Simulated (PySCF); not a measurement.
# C₃H₇FOSi: geometry, spin-spin couplings

Aim: predict the spin-spin couplings of C₃H₇FOSi (`O=C[C@@H](F)C[SiH3]`).

Programs: PySCF 2.14.0, with density-fitted response routines of our own. Each step states its level of theory. These are calculated values for one molecule in the gas phase, unless marked as measured. Atoms count from 0, in the outputs and in this text.

## Step 1: Starting geometry

13 atoms, charge 0, multiplicity 1; geometry from: GFN2-xTB. The atoms were then displaced at random by about 0.01 Å, so the start is not that level's minimum.

Bonds of the start (Å): O0–C1 1.20, C1–C2 1.50, C2–F3 1.34, C2–C4 1.53, C4–Si5 1.93, C1–H6 1.09, C2–H7 1.11, C4–H8 1.07, C4–H9 1.08, Si5–H10 1.44, Si5–H11 1.48, Si5–H12 1.45.

## Step 2: Optimising the geometry at PBE0-D3(BJ)/def2-SVP

What the job is given:

```
{"job": {"xc": "PBE0", "basis": "def2-SVP", "d3": "d3bj", "grid": 1, "shake": 0.01, "kind": "geom"}, "charge": 0, "multiplicity": 1}
O     -0.534680     1.663310     0.733930
C     -1.390700     0.863150     0.456230
C     -1.063020    -0.567100     0.160670
F     -2.103890    -1.179010    -0.417530
C      0.195210    -0.675380    -0.700580
Si     1.653690     0.331410     0.051750
H     -2.450600     1.106520     0.403730
H     -0.877280    -1.070130     1.127720
H     -0.041380    -0.293410    -1.668200
H      0.458140    -1.722800    -0.785230
H      1.715310     1.681110    -0.458880
H      2.853560    -0.393960    -0.415420
H      1.591480     0.239390     1.501490
```

Started as:

```console
$ OMP_NUM_THREADS=1 python probes_run.py task.json out
```

The driver reads the jobs from task.json and runs them one after another.

The log of the run:

```text
step   0  E = -582.31716112  max force = 0.033434
step   1  E = -582.32385958  max force = 0.007718
step   2  E = -582.32412340  max force = 0.004758
step   3  E = -582.32393178  max force = 0.006335
step   4  E = -582.32421834  max force = 0.000896
step   5  E = -582.32422712  max force = 0.000524
step   6  E = -582.32422839  max force = 0.000296
optimisation converged
```

Run time: 42 s. Hardware: 1 thread of Arm Neoverse V1, shared host; peak memory 0.51 GiB.

Along the way: (the energy doesn't fall at every step)

```csv
step,energy from step 0 (eV),largest force component (eV/Å)
0,0.0000,1.7192
1,-0.1823,0.3969
2,-0.1895,0.2447
3,-0.1842,0.3258
4,-0.1920,0.0461
5,-0.1923,0.0269
6,-0.1923,0.0152
```

Distances of close pairs at the start and the end, largest changes first:

```csv
bond,before (Å),after (Å),change (Å)
Si5–H10,1.444,1.488,+0.043
Si5–H12,1.454,1.493,+0.039
C2–F3,1.339,1.377,+0.038
C4–H8,1.067,1.103,+0.036
C1–H6,1.089,1.119,+0.031
C4–Si5,1.925,1.905,-0.020
Si5–H11,1.478,1.498,+0.020
C4–H9,1.083,1.101,+0.018
```

The next job starts from the end point, and lists it.

```csv
at the end point,value
point group (found at 0.08 Å tolerance),C1
"rotational constants (GHz, main isotopes)","4.084, 2.015, 1.423"
dipole moment (D),1.19
```

## Step 3: J couplings: B3LYP/cc-pVTZ

What the job is given:

```
{"job": {"kind": "j", "xc": "B3LYP", "basis": "cc-pVTZ"}, "charge": 0, "multiplicity": 1}
O     -0.707533     1.753739     0.754025
C     -1.487696     0.886147     0.469765
C     -1.064253    -0.536286     0.174955
F     -2.123904    -1.173508    -0.430588
C      0.187630    -0.628319    -0.666271
Si     1.735132     0.247717     0.017620
H     -2.592349     1.061094     0.422255
H     -0.900448    -1.022233     1.157901
H     -0.026218    -0.231529    -1.673345
H      0.439172    -1.693075    -0.793670
H      1.846964     1.664070    -0.423950
H      2.913959    -0.497796    -0.527806
H      1.779323     0.149371     1.507033
```

With the program's defaults for keys left out, this is: B3LYP/cc-pVTZ indirect spin-spin coupling, non-relativistic, gas phase.

The log of the run:

```text
coarse grid: 11400 points
cycle   1  E = -583.0540580209  dE =  5.738e-01  |g| = 9.484e-01  |ddm| = 7.003e+00
cycle   2  E = -582.4458317613  dE =  6.082e-01  |g| = 2.021e+00  |ddm| = 3.381e+00
cycle   3  E = -583.2052581213  dE = -7.594e-01  |g| = 2.311e-01  |ddm| = 2.456e+00
cycle   4  E = -583.2138980428  dE = -8.640e-03  |g| = 1.079e-01  |ddm| = 4.266e-01
cycle   5  E = -583.2157100869  dE = -1.812e-03  |g| = 1.986e-02  |ddm| = 1.350e-01
cycle   6  E = -583.2157702832  dE = -6.020e-05  |g| = 8.158e-03  |ddm| = 3.505e-02
cycle   7  E = -583.2157837066  dE = -1.342e-05  |g| = 1.632e-03  |ddm| = 1.180e-02
cycle   8  E = -583.2157842315  dE = -5.248e-07  |g| = 5.475e-04  |ddm| = 2.904e-03
final grid: 105968 points
cycle   9  E = -583.2130789697  dE = -5.006e-05  |g| = 6.482e-03  |ddm| = 8.560e-02
cycle  10  E = -583.2130648800  dE =  1.409e-05  |g| = 1.117e-02  |ddm| = 2.067e-02
cycle  11  E = -583.2130858237  dE = -2.094e-05  |g| = 1.488e-03  |ddm| = 1.270e-02
cycle  12  E = -583.2130861673  dE = -3.436e-07  |g| = 5.290e-04  |ddm| = 2.233e-03
cycle  13  E = -583.2130862130  dE = -4.571e-08  |g| = 1.101e-04  |ddm| = 6.775e-04
cycle  14  E = -583.2130862153  dE = -2.276e-09  |g| = 2.934e-05  |ddm| = 2.059e-04
cycle  15  E = -583.2130862155  dE = -1.914e-10  |g| = 6.798e-06  |ddm| = 5.029e-05
converged SCF energy = -583.2130862155

Indirect spin-spin couplings (Hz)
  i      j    bonds     total        FC       PSO       DSO        SD
  0 O    1 C    1     21.173     0.809    20.426    -0.062         -
  0 O    2 C    2      0.971    -0.928     1.887     0.012         -
  0 O    3 F    3      5.848     3.403     2.785     0.230    -0.571
  0 O    4 C    3     -0.264    -0.461     0.203    -0.006         -
  0 O    5 Si   4      3.373     3.257     0.086     0.019     0.011
  0 O    6 H    2     -2.963    -6.311     2.976     0.372         -
  0 O    7 H    3     -0.499    -0.620     0.014     0.106         -
  0 O    9 H    4     -0.224    -0.280    -0.156     0.212         -
  0 O   10 H    5     -2.577    -2.574     0.172    -0.175         -
  0 O   11 H    5     -3.031    -3.174    -0.035     0.178         -
  0 O   12 H    5     -1.026    -1.050     0.128    -0.104         -
  1 C    2 C    1     39.624    41.359    -2.061     0.326         -
  1 C    3 F    2     30.603    32.778    -2.652     0.125     0.353
  1 C    4 C    2      0.923     1.044    -0.169     0.048         -
  1 C    5 Si   3      0.092     0.018     0.052     0.005     0.018
  1 C    6 H    1    167.668   167.703    -1.138     1.103         -
  1 C    7 H    2     -1.156    -1.256    -0.056     0.157         -
  1 C    8 H    3      2.145     2.057    -0.038     0.126         -
  1 C    9 H    3      8.271     8.288     0.354    -0.370         -
  1 C   11 H    4     -0.477    -0.265     0.126    -0.338         -
  1 C   12 H    4     -0.232    -0.116    -0.088    -0.029         -
  2 C    3 F    1   -238.550  -280.536    21.659     0.899    19.427
  2 C    4 C    1     30.956    31.948    -1.286     0.295         -
  2 C    5 Si   2     -2.383    -2.440     0.017    -0.024     0.064
  2 C    6 H    2     17.943    18.176    -0.193    -0.040         -
  2 C    7 H    1    131.650   130.534    -0.196     1.312         -
  2 C    8 H    2     -6.263    -6.162    -0.204     0.103         -
  2 C    9 H    2     -5.620    -5.485    -0.239     0.104         -
  2 C   10 H    3      0.470     0.535     0.047    -0.112         -
  2 C   11 H    3      5.315     5.454     0.113    -0.252         -
  2 C   12 H    3      1.113     1.027    -0.086     0.173         -
  3 F    4 C    2      9.125    10.060    -1.933    -0.009     1.008
  3 F    5 Si   3    -18.696   -19.046     1.258     0.196    -1.104
  3 F    6 H    3      6.330     6.710    -0.189     0.491    -0.683
  3 F    7 H    2     44.052    40.336     8.102    -0.866    -3.521
  3 F    8 H    3     12.581    11.973     0.913     0.081    -0.386
  3 F    9 H    3      5.549     4.742     1.307    -0.040    -0.460
  3 F   10 H    4      1.143     1.670     0.452    -0.971    -0.008
  3 F   11 H    4      5.688     6.095     0.502    -0.944     0.035
  3 F   12 H    4     -1.321    -0.847     0.311    -0.862     0.077
  4 C    5 Si   1    -39.744   -39.432     1.300    -0.092    -1.520
  4 C    6 H    3      1.125     1.206     0.267    -0.348         -
  4 C    7 H    2     -2.408    -2.313    -0.103     0.007         -
  4 C    8 H    1    113.996   111.574     1.442     0.980         -
  4 C    9 H    1    117.507   115.100     1.457     0.950         -
  4 C   10 H    2      3.027     3.234    -0.029    -0.179         -
  4 C   11 H    2      7.242     7.399    -0.058    -0.099         -
  4 C   12 H    2      3.726     3.896    -0.019    -0.150         -
  5 Si   6 H    4      0.642     0.578    -0.199     0.251     0.013
  5 Si   7 H    3     -1.466    -1.558     0.073    -0.026     0.045
  5 Si   8 H    2      6.783     6.740     0.126     0.074    -0.155
  5 Si   9 H    2      6.457     6.293     0.185     0.078    -0.099
  5 Si  10 H    1   -178.092  -178.707     0.802    -0.195     0.008
  5 Si  11 H    1   -142.515  -143.023     0.578    -0.171     0.100
  5 Si  12 H    1   -160.566  -161.130     0.703    -0.203     0.064
  6 H    7 H    3     -0.292    -0.193     1.185    -1.284         -
  6 H    8 H    4     -0.341    -0.298     0.722    -0.765         -
  6 H    9 H    4      1.343     1.571     1.540    -1.767         -
  6 H   10 H    5      0.345     0.502     0.872    -1.029         -
  6 H   12 H    5      0.259     0.441     0.911    -1.093         -
  7 H    8 H    3     11.677    12.075     2.190    -2.588         -
  7 H    9 H    3      6.077     5.888     0.059     0.130         -
  7 H   10 H    4     -0.409     0.089     0.647    -1.145         -
  7 H   11 H    4     -0.384     0.090     0.392    -0.866         -
  7 H   12 H    4      0.269    -0.149    -0.930     1.348         -
  8 H    9 H    2    -12.345   -12.781     2.035    -1.599         -
  8 H   10 H    3      4.087     4.092    -0.182     0.177         -
  8 H   11 H    3     -0.717    -0.397     0.378    -0.698         -
  8 H   12 H    3      6.420     7.407     1.168    -2.155         -
  9 H   10 H    3      5.896     6.892     1.081    -2.077         -
  9 H   11 H    3      4.882     4.715    -0.298     0.465         -
  9 H   12 H    3     -0.786    -0.368     0.440    -0.858         -
 10 H   11 H    2      8.325     9.429     0.694    -1.798         -
 10 H   12 H    2      3.062     4.318     0.661    -1.917         -
 11 H   12 H    2      4.576     5.673     0.673    -1.771         -
```

Run time: 62 s. Hardware: 1 thread of Arm Neoverse V1, shared host; peak memory 0.97 GiB.

The basis is not made for couplings: without tight functions at the nuclei these values are rough.

Beyond four bonds or across contacts, the largest of 1 Hz or more: O0–H11 -3.0 Hz, O0–H10 -2.6 Hz, O0–H12 -1.0 Hz.

Couplings of 1 Hz or more over one to four bonds, nine at most for each number, with means over like pairs (isotopes 13C, 19F, 1H, 17O, 29Si):

```csv
pair,bonds,J (Hz),Fermi contact (Hz),dihedral (°)
C2–F3,1,-238.6,-280.5,–
C1–H6,1,167.7,167.7,–
Si5–H10,1,-160.4,-161.0,–
C2–H7,1,131.7,130.5,–
C4–H9,1,117.5,115.1,–
C4–H8,1,114.0,111.6,–
C4–Si5,1,-39.7,-39.4,–
C1–C2,1,39.6,41.4,–
C2–C4,1,31.0,31.9,–
F3–H7,2,44.1,40.3,–
C1–F3,2,30.6,32.8,–
C2–H6,2,17.9,18.2,–
H8–H9,2,-12.3,-12.8,–
F3–C4,2,9.1,10.1,–
Si5–H8,2,6.8,6.7,–
Si5–H9,2,6.5,6.3,–
C2–H8,2,-6.3,-6.2,–
C2–H9,2,-5.6,-5.5,–
F3–Si5,3,-18.7,-19.0,178
F3–H8,3,12.6,12.0,55
H7–H8,3,11.7,12.1,174
C1–H9,3,8.3,8.3,178
F3–H6,3,6.3,6.7,16
H7–H9,3,6.1,5.9,59
O0–F3,3,5.8,3.4,-165
F3–H9,3,5.5,4.7,-60
H9–H10,3,3.3,3.7,–
O0–Si5,4,3.4,3.3,–
F3–H10,4,1.8,2.3,–
H6–H9,4,1.3,1.6,–
```

Means hide unlike values in this fixed geometry: H9–H10 from -0.8 to 5.9 Hz; F3–H10 from -1.3 to 5.7 Hz. They hold only if the pairs exchange fast.

The spin-dipole term was solved for some atoms only; pairs without it lack that part.

The response was solved for the nuclei of C, F, H, Si alone, so couplings that need other nuclei can be missing.

Quadrupole couplings from the field gradients of the same density:

```csv
atom,isotope,eQq/h (MHz),η
O0,17O,11.4,0.62
```

## Step 4: Spin-spin couplings: B3LYP/6-31G*

Settings changed since step 3:

```diff
@@ -1,2 +1,2 @@
-{"job": {"kind": "j", "xc": "B3LYP", "basis": "cc-pVTZ"}, "charge": 0, "multiplicity": 1}
+{"job": {"kind": "j", "xc": "B3LYP", "basis": "6-31G*"}, "charge": 0, "multiplicity": 1}
 O     -0.707533     1.753739     0.754025
```

Method: B3LYP/6-31G* indirect spin-spin coupling, non-relativistic, gas phase.

The log of the run:

```text
coarse grid: 11400 points
cycle   1  E = -582.9375424289  dE =  5.924e-01  |g| = 9.235e-01  |ddm| = 3.218e+00
cycle   2  E = -582.3574916228  dE =  5.801e-01  |g| = 1.939e+00  |ddm| = 2.321e+00
cycle   3  E = -583.0931066435  dE = -7.356e-01  |g| = 2.231e-01  |ddm| = 1.785e+00
cycle   4  E = -583.1021542846  dE = -9.048e-03  |g| = 8.765e-02  |ddm| = 2.488e-01
cycle   5  E = -583.1034804325  dE = -1.326e-03  |g| = 1.698e-02  |ddm| = 6.993e-02
cycle   6  E = -583.1035375847  dE = -5.715e-05  |g| = 6.052e-03  |ddm| = 1.820e-02
cycle   7  E = -583.1035452911  dE = -7.706e-06  |g| = 1.506e-03  |ddm| = 5.758e-03
final grid: 105968 points
cycle   8  E = -583.0564266504  dE = -8.236e-06  |g| = 7.607e-03  |ddm| = 1.628e-02
cycle   9  E = -583.0564007591  dE =  2.589e-05  |g| = 1.386e-02  |ddm| = 1.576e-02
cycle  10  E = -583.0564378386  dE = -3.708e-05  |g| = 1.848e-03  |ddm| = 1.041e-02
cycle  11  E = -583.0564385206  dE = -6.820e-07  |g| = 1.861e-04  |ddm| = 1.504e-03
cycle  12  E = -583.0564385265  dE = -5.865e-09  |g| = 7.129e-05  |ddm| = 2.114e-04
cycle  13  E = -583.0564385275  dE = -1.000e-09  |g| = 1.786e-05  |ddm| = 7.074e-05
converged SCF energy = -583.0564385275

Indirect spin-spin couplings (Hz)
  i      j    bonds     total        FC       PSO       DSO        SD
  0 O    1 C    1     13.510    -4.701    18.292    -0.081         -
  0 O    2 C    2     -0.754    -2.380     1.616     0.009         -
  0 O    3 F    3      2.923     0.764     2.461     0.219    -0.521
  0 O    4 C    3     -1.138    -1.307     0.176    -0.007         -
  0 O    5 Si   4      2.703     2.577     0.096     0.019     0.011
  0 O    6 H    2     -1.999    -5.402     3.056     0.347         -
  0 O    7 H    3     -2.939    -3.093     0.057     0.096         -
  0 O   10 H    5     -2.779    -2.709     0.101    -0.171         -
  0 O   11 H    5     -2.709    -2.865    -0.021     0.177         -
  0 O   12 H    5     -1.214    -1.192     0.082    -0.104         -
  1 C    2 C    1     56.485    57.848    -1.691     0.328         -
  1 C    3 F    2     36.655    38.793    -2.551     0.147     0.267
  1 C    4 C    2     -0.451    -0.395    -0.104     0.049         -
  1 C    5 Si   3     -0.021    -0.079     0.036     0.005     0.018
  1 C    6 H    1    178.825   178.952    -1.302     1.176         -
  1 C    7 H    2     -2.472    -2.637    -0.005     0.169         -
  1 C    8 H    3      2.068     1.933     0.005     0.130         -
  1 C    9 H    3      7.328     7.400     0.294    -0.366         -
  1 C   11 H    4     -0.501    -0.245     0.078    -0.335         -
  1 C   12 H    4     -0.177    -0.073    -0.077    -0.027         -
  2 C    3 F    1   -206.658  -244.936    21.308     0.999    15.972
  2 C    4 C    1     52.342    53.110    -1.063     0.296         -
  2 C    5 Si   2     -1.504    -1.540     0.006    -0.023     0.053
  2 C    6 H    2     20.174    20.369    -0.167    -0.028         -
  2 C    7 H    1    163.889   162.916    -0.398     1.371         -
  2 C    8 H    2     -5.288    -5.229    -0.173     0.114         -
  2 C    9 H    2     -4.922    -4.851    -0.185     0.114         -
  2 C   10 H    3      0.438     0.510     0.038    -0.109         -
  2 C   11 H    3      4.443     4.621     0.072    -0.249         -
  2 C   12 H    3      1.099     0.977    -0.052     0.174         -
  3 F    4 C    2     15.539    15.657    -1.096     0.010     0.968
  3 F    5 Si   3    -19.155   -19.739     1.310     0.190    -0.917
  3 F    6 H    3      3.356     3.678    -0.368     0.541    -0.495
  3 F    7 H    2     49.838    46.816     6.780    -0.703    -3.055
  3 F    8 H    3     10.987    10.341     0.820     0.136    -0.309
  3 F    9 H    3      6.287     5.474     1.181     0.016    -0.383
  3 F   10 H    4      0.640     1.294     0.318    -0.945    -0.026
  3 F   11 H    4      5.038     5.514     0.385    -0.921     0.059
  3 F   12 H    4     -1.665    -1.047     0.143    -0.831     0.069
  4 C    5 Si   1    -54.881   -54.321     0.855    -0.092    -1.323
  4 C    6 H    3      1.034     1.155     0.221    -0.343         -
  4 C    7 H    2     -2.001    -1.986    -0.033     0.018         -
  4 C    8 H    1    142.050   139.961     1.047     1.041         -
  4 C    9 H    1    145.063   142.975     1.076     1.011         -
  4 C   10 H    2      2.553     2.770    -0.045    -0.172         -
  4 C   11 H    2      6.392     6.544    -0.060    -0.093         -
  4 C   12 H    2      2.793     2.971    -0.035    -0.143         -
  5 Si   6 H    4      0.633     0.522    -0.151     0.248     0.013
  5 Si   7 H    3     -0.933    -1.009     0.062    -0.028     0.042
  5 Si   8 H    2      7.015     6.877     0.207     0.068    -0.138
  5 Si   9 H    2      6.698     6.460     0.254     0.073    -0.090
  5 Si  10 H    1   -204.379  -204.593     0.870    -0.226    -0.430
  5 Si  11 H    1   -165.542  -165.767     0.784    -0.199    -0.359
  5 Si  12 H    1   -186.932  -187.167     0.852    -0.233    -0.385
  6 H    7 H    3     -0.659    -0.168     0.743    -1.234         -
  6 H    8 H    4     -0.520    -0.253     0.476    -0.743         -
  6 H    9 H    4      1.089     1.702     1.132    -1.745         -
  6 H   11 H    5     -0.271     0.487     0.608    -1.366         -
  7 H    8 H    3     11.705    12.709     1.535    -2.539         -
  7 H    9 H    3      5.737     5.727    -0.163     0.173         -
  7 H   10 H    4     -0.658     0.091     0.377    -1.125         -
  7 H   11 H    4     -0.573     0.076     0.201    -0.850         -
  7 H   12 H    4      0.617    -0.023    -0.712     1.353         -
  8 H    9 H    2    -16.183   -15.798     1.099    -1.483         -
  8 H   10 H    3      4.185     4.254    -0.274     0.205         -
  8 H   11 H    3     -0.861    -0.328     0.134    -0.668         -
  8 H   12 H    3      6.046     7.471     0.695    -2.120         -
  9 H   10 H    3      5.587     7.005     0.624    -2.043         -
  9 H   11 H    3      4.912     4.756    -0.335     0.491         -
  9 H   12 H    3     -1.012    -0.363     0.176    -0.824         -
 10 H   11 H    2      7.474     9.070     0.122    -1.719         -
 10 H   12 H    2      2.153     3.901     0.094    -1.842         -
 11 H   12 H    2      3.707     5.291     0.111    -1.695         -
```

Run time: 14 s. Hardware: 1 thread of Arm Neoverse V1, shared host; peak memory 0.59 GiB.

The basis is not made for couplings: without tight functions at the nuclei these values are rough.

This run: J(C2,F3) -206.7 Hz, J(Si5,H10) -185.6 Hz, J(C1,H6) 178.8 Hz (means over like pairs).

## Step 5: Run by run: spin-spin couplings

Couplings (Hz), each a mean over the pairs like the one named, with basis size and wall time:

```csv
run,C2–F3,C1–H6,Si5–H10,C2–H7,C4–H9,C4–H8,C1–C2,functions,time
B3LYP/cc-pVTZ,-238.6,167.7,-160.4,131.7,117.5,114.0,39.6,282,62 s
B3LYP/6-31G*,-206.7,178.8,-185.6,163.9,145.1,142.1,56.5,102,14 s
```

## Step 6: Results

| quantity | value |
| --- | --- |
| point group | C1 |
| rotational constants (main isotopes) | 4.08, 2.02, 1.42 GHz |
| largest coupling of the table (B3LYP/cc-pVTZ) | 1J(C,F) C2–F3, -238.6 Hz |
| range of J(C2,F3), mean over like pairs | -238.6 to -206.7 Hz |

What this shows: The start of the PBE0/def2-SVP relaxation was shaken at random by about 0.01 Å, so part of the energy gained, and of the first lengths quoted, undoes that. Relaxing lowered the energy by 0.192 eV in 6 steps; the close pair that moved most is Si5–H10, from 1.444 to 1.488 Å. Of the pairs tabulated at B3LYP/cc-pVTZ, C2–F3 couples most strongly (-238.6 Hz; Fermi contact -280.5 Hz). Couplings across rotatable bonds belong to this one conformer; where others are populated, the observed values are averages. The coupling C2–F3, as a mean over pairs of its kind, runs from -238.6 Hz (B3LYP/cc-pVTZ) to -206.7 Hz (B3LYP/6-31G*). Couplings from bases without tight functions are rough.
